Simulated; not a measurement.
# SiGeH6 (singlet): trial inputs and their diagnosis at distance Ge1–H5 along a hydrogen transfer = 1.534 Å

2 inputs are run for SiGeH6 (singlet) as typed; the log has to tell whether the result can be used and what must change.

Method: the settings change from run to run; program: unnamed code, Gaussian basis.

### Step 1. What is computed

The geometry derives from fragments relaxed apart (PBE0/def2-TZVP) and kept rigid, so it is no stationary point. A hydrogen atom is moved between rigid fragments. No spin-orbit coupling is included. The filled d shell of Ge counts as core when cores are frozen.

8 atoms, charge 0, spin multiplicity 1.

Atoms are counted from 1 here; the program's logs count them from 0.

Bond lengths: Ge1–H2 1.534 Å, Ge1–H3 1.534 Å, Ge1–H4 1.534 Å, Ge1–H5 1.534 Å, Si6–H7 1.526 Å, Si6–H8 1.526 Å. Angles: H2–Ge1–H3 109.5°, H2–Ge1–H4 109.5°, H2–Ge1–H5 109.5°, H3–Ge1–H4 109.5°, H3–Ge1–H5 109.5°, H4–Ge1–H5 109.5°, H7–Si6–H8 91.2°.

### Step 2. Attempt 1

in.yaml reads:

```yaml
crystal:
  periodic: [false, false, false]
  atoms:
    - {symbol: Ge, position_ang: [-0.957960, 0.016507, 0.000000]}
    - {symbol: H, position_ang: [-1.469410, 1.463106, 0.000001]}
    - {symbol: H, position_ang: [-1.469410, -0.706793, 1.252791]}
    - {symbol: H, position_ang: [-1.469410, -0.706793, -1.252792]}
    - {symbol: H, position_ang: [0.576390, 0.016507, 0.000000]}
    - {symbol: Si, position_ang: [2.399040, 0.016507, 0.000000]}
    - {symbol: H, position_ang: [3.011220, -0.857778, 1.090012]}
    - {symbol: H, position_ang: [3.011220, -0.857777, -1.090013]}
basis:
  gaussian: {orbitals: STO-3G}
correlation: {method: fic_mrcisd_q, electrons: valence, active_space: {window: {electrons: 2, orbitals: 2}}}
accuracy: high
magnetization: {spin_polarized: true, initial_magnetization: 0}
```

On the command line:

```bash
dft run in.yaml --threads 1 --pin off --events-out ev --progress --plain --max-ram 2393MiB
```

Standard output:

```text
Error: invalid value for `correlation.active_space`: it starts from restricted Hartree–Fock orbitals; set hamiltonian.xc: hf without magnetization.spin_polarized
```

It took 0.03 s on 1 thread of AMD EPYC 7R43, shared host.

Diagnosis: The run was refused. An active space is asked on unrestricted orbitals. Cure: drop spin_polarized: true.

### Step 3. Attempt 2

in.yaml reads:

```yaml
crystal:
  periodic: [false, false, false]
  atoms:
    - {symbol: Ge, position_ang: [-0.957960, 0.016507, 0.000000]}
    - {symbol: H, position_ang: [-1.469410, 1.463106, 0.000001]}
    - {symbol: H, position_ang: [-1.469410, -0.706793, 1.252791]}
    - {symbol: H, position_ang: [-1.469410, -0.706793, -1.252792]}
    - {symbol: H, position_ang: [0.576390, 0.016507, 0.000000]}
    - {symbol: Si, position_ang: [2.399040, 0.016507, 0.000000]}
    - {symbol: H, position_ang: [3.011220, -0.857778, 1.090012]}
    - {symbol: H, position_ang: [3.011220, -0.857777, -1.090013]}
basis:
  gaussian: {orbitals: def2-SVP}
magnetization: {spin_polarized: false}
correlation: {method: ccsd_t, electrons: valence}
symmetry: c1
output: {forces: true}
```

Same command.

Standard output:

```text
Error: YAML parse error: error: line 16 column 1: unknown field `symmetry`, expected one of crystal, accuracy, basis, kpoints, hamiltonian, magnetization, projection, total_charge, correlation, batch, efield, external_charges, scf, relax, neb, saddle, md, ramp, phonons, dielectric, real_time, elastic, magnetic_configurations, gw, evaluate, workflow, output, checkpoint, execution
  --> <input>:16:1
   |
14 | magnetization: {spin_polarized: false}
15 | correlation: {method: ccsd_t, electrons: valence}
16 | symmetry: c1
   | ^ unknown field `symmetry`, expected one of crystal, accuracy, basis, kpoints, hamiltonian, magnetization, projection, total_charge, correlation, batch, efield, external_charges, scf, relax, neb, saddle, md, ramp, phonons, dielectric, real_time, elastic, magnetic_configurations, gw, evaluate, workflow, output, checkpoint, execution
17 | output: {forces: true}
   |
```

It took 0.03 s on 1 thread of AMD EPYC 7R43, shared host.

**Diagnosis.** The run was refused. The input holds a key that the program doesn't read here. To mend it, remove it or spell it as the reference does.

### Step 4. How the runs ended

```csv
attempt,level,ended,cause,time
1,"MRCISD+Q(2,2)/STO-3G",refused,an active space is asked on unrestricted orbitals,0.03 s
2,CCSD(T) on RHF/def2-SVP,refused,the input holds a key that the program doesn't read here,0.03 s
```

2 refused.
